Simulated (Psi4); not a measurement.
**SiHI3 (triiodosilane) at CAM-B3LYP/def2-SVP (core potential)**

What is the vertical singlet–triplet gap of SiHI3 (triiodosilane) at CAM-B3LYP/def2-SVP (core potential)? 

Program for the calculation: Psi4 1.11.

### Step 1. The system as given

SiHI3 has 5 atoms, charge 0, and is taken as a singlet. SMILES: `I[SiH](I)I`. The shape is that of a PBE0-D4/def2-TZVP optimisation.

Bond lengths: I1–Si2 2.426 Å, Si2–I3 2.426 Å, Si2–I4 2.426 Å, Si2–H5 1.476 Å. Angles: I1–Si2–I3 110.6°, I1–Si2–I4 110.6°, I3–Si2–I4 110.6°, I1–Si2–H5 108.3°, I3–Si2–H5 108.3°, I4–Si2–H5 108.3°.

### Step 2. Energy and gradient at CAM-B3LYP/def2-SVP (core potential)

File calc.inp:

```
memory 2.2 GB

molecule molecule1 {
  0 1
  I     -1.426940    -0.066360     1.904060
  Si     0.055860     0.151940    -0.003930
  I      1.948980    -1.350390     0.209480
  I     -1.142650    -0.272080    -2.070450
  H      0.564740     1.536890    -0.039160
  symmetry c1
}

set puream true
set e_convergence 1e-09
set d_convergence 1e-08
set scf_type pk
set dft_radial_points 99
set dft_spherical_points 590

result, w = gradient('cam-b3lyp/def2-SVP', return_wfn=True)
oeprop(w, 'MULLIKEN_CHARGES', 'MAYER_INDICES', 'WIBERG_LOWDIN_INDICES', title='CAM-B3LYP')
```

Started as:

```console
$ psi4 calc.inp calc.out -n 1
```

calc.out:

```text
[...]
    !!!  WARNING: ECP capability is in beta. Please check occupations closely.  !!!
[...]
  Running in c1 symmetry.
[...]
  Nuclear repulsion =  495.073381240465721
[...]
  Multiplicity = 1
[...]
  Nalpha       = 45
  Nbeta        = 45
[...]
    Number of basis functions: 101
[...]
   @RKS iter   1: -1182.92348391356040   -8.58560e+00   6.90164e-03 DIIS/ADIIS
[...]
   @RKS iter  11: -1183.21980127718712    2.27374e-12   6.66737e-09 DIIS
[...]
    Orbital Energies [Eh]
    ---------------------
    Doubly Occupied:
       1A    -66.288319     2A     -6.928319     3A     -6.928316
       4A     -6.928307     5A     -5.453819     6A     -4.955531
       7A     -4.955528     8A     -4.955519     9A     -4.943471
      10A     -4.943468    11A     -4.943458    12A     -4.943386
      13A     -4.943382    14A     -4.943373    15A     -3.816890
      16A     -3.816890    17A     -3.813780    18A     -2.002818
      19A     -2.002797    20A     -2.002788    21A     -1.998722
      22A     -1.998717    23A     -1.998707    24A     -1.998639
      25A     -1.998635    26A     -1.998626    27A     -1.988299
      28A     -1.988298    29A     -1.988294    30A     -1.988293
      31A     -1.988284    32A     -1.988283    33A     -0.826626
      34A     -0.787870    35A     -0.787861    36A     -0.600605
[...]
  @RKS Final Energy: -1183.21980127718712
   => Energetics <=
    Nuclear Repulsion Energy =            495.0733812404657215
    One-Electron Energy =               -2943.3967425895307315
    Two-Electron Energy =                1329.9778697821229798
    DFT Exchange-Correlation Energy =     -64.8743097102448445
    Empirical Dispersion Energy =           0.0000000000000000
    VV10 Nonlocal Energy =                  0.0000000000000000
    Total Energy =                      -1183.2198012771871163
[...]
 Multipole Moments:
 ------------------------------------------------------------------------------------
     Multipole            Electronic (a.u.)      Nuclear  (a.u.)        Total (a.u.)
 ------------------------------------------------------------------------------------
 L = 1.  Multiply by 2.5417464519 to convert [e a0] to [Debye]
 Dipole X            :         -4.9638351            5.0348252            0.0709901
 Dipole Y            :        -13.5074405           13.7001009            0.1926604
 Dipole Z            :          0.3452278           -0.3502667           -0.0050389
 Magnitude           :                                                    0.2053851
[...]
  -Total Gradient:
     Atom            X                  Y                   Z
    ------   -----------------  -----------------  -----------------
       1        0.002673415989     0.000110452731    -0.003544381915
       2       -0.000931133233    -0.002584850369     0.000061291195
       3       -0.003639326490     0.002507633474    -0.000385685785
       4        0.002130545060     0.000498460746     0.003870970961
       5       -0.000197108379    -0.000521272746     0.000016116532
[...]
  Mulliken Charges: (a.u.)
   Center  Symbol    Alpha    Beta     Spin     Total
       1     I    12.55695 12.55695  0.00000 -0.11389
       2    SI     6.82370  6.82370  0.00000  0.35261
       3     I    12.55692 12.55692  0.00000 -0.11385
       4     I    12.55694 12.55694  0.00000 -0.11387
       5     H     0.50550  0.50550  0.00000 -0.01099
   Total alpha = 45.00000, Total beta = 45.00000, Total charge =  0.00000
  Mayer Bond Indices:
[...]
```

It took 47 s on 1 thread of AMD EPYC 7R43 (Zen 3), shared host; peak memory 1.1 GiB.

### Step 3. The triplet, same level

File job.inp:

```
memory 2.2 GB

molecule system {
  0 3
  I     -1.426940    -0.066360     1.904060
  Si     0.055860     0.151940    -0.003930
  I      1.948980    -1.350390     0.209480
  I     -1.142650    -0.272080    -2.070450
  H      0.564740     1.536890    -0.039160
  units angstrom
  symmetry c1
  no_reorient
  no_com
}

set basis def2-SVP
set reference uks
set puream true
set e_convergence 1e-09
set d_convergence 1e-08
set scf_type pk
set dft_radial_points 99
set dft_spherical_points 590
set maxiter 100

E, wfn = gradient("cam-b3lyp", return_wfn=True)
```

Started as:

```console
$ psi4 -i job.inp -o job.out -n 1
```

job.out, shortened:

```text
[...]
    !!!  WARNING: ECP capability is in beta. Please check occupations closely.  !!!
[...]
  Running in c1 symmetry.
[...]
  Nuclear repulsion =  495.073381240465721
[...]
  Multiplicity = 3
[...]
  Nalpha       = 46
  Nbeta        = 44
[...]
    Number of basis functions: 101
[...]
   @UKS iter   1: -1182.73366447934382   -8.45722e+00   6.76489e-03 DIIS/ADIIS
[...]
   @UKS iter  45: -1183.05254626378814   -3.40833e-10   9.07213e-09 DIIS
[...]
   @S^2 Observed:                2.008845692E+00
[...]
  @UKS Final Energy: -1183.05254626378814
   => Energetics <=
    Nuclear Repulsion Energy =            495.0733812404657215
    One-Electron Energy =               -2943.5127292096367455
    Two-Electron Energy =                1330.2789026898767588
    DFT Exchange-Correlation Energy =     -64.8921009844937515
    Empirical Dispersion Energy =           0.0000000000000000
    VV10 Nonlocal Energy =                  0.0000000000000000
    Total Energy =                      -1183.0525462637881446
[...]
 Multipole Moments:
 ------------------------------------------------------------------------------------
     Multipole            Electronic (a.u.)      Nuclear  (a.u.)        Total (a.u.)
 ------------------------------------------------------------------------------------
 L = 1.  Multiply by 2.5417464519 to convert [e a0] to [Debye]
 Dipole X            :         26.8137997          -26.7745279            0.0392717
 Dipole Y            :         72.9710239          -72.8616033            0.1094206
 Dipole Z            :         -1.8594127            1.8577331           -0.0016797
 Magnitude           :                                                    0.1162667
[...]
  -Total Gradient:
     Atom            X                  Y                   Z
    ------   -----------------  -----------------  -----------------
       1        0.027972581010    -0.001741492279    -0.038748967118
       2       -0.005927595192    -0.016009535924     0.000462219556
       3       -0.040816619054     0.024385422557    -0.004194150904
       4        0.022146889013     0.002439575893     0.042266761069
       5       -0.003339807723    -0.009064200717     0.000232037742
[...]
```

Wall time 1.8 min (1 thread of AMD EPYC 7R43 (Zen 3), shared host); peak memory 1.1 GiB.

### Step 4. Summary of results

At CAM-B3LYP/def2-SVP (core potential):

| quantity | value |
| --- | --- |
| singlet: total energy | -1183.21980 Eh |
| singlet: dipole moment | 0.52 D |
| singlet: HOMO energy | -8.78 eV |
| singlet: LUMO energy | -0.94 eV |
| singlet: HOMO–LUMO gap | 7.84 eV |
| singlet: largest force on an atom | 0.229 eV/Å |
| triplet: total energy | -1183.05255 Eh |
| triplet: dipole moment | 0.30 D |
| triplet: HOMO energy (highest over α and β) | -4.39 eV |
| triplet: ⟨S²⟩ | 2.009 |
| triplet: largest force on an atom | 2.459 eV/Å |
| vertical energy of the triplet above the singlet | 4.551 eV |

In words: At this shape the triplet lies 4.55 eV (439 kJ/mol) above the singlet.
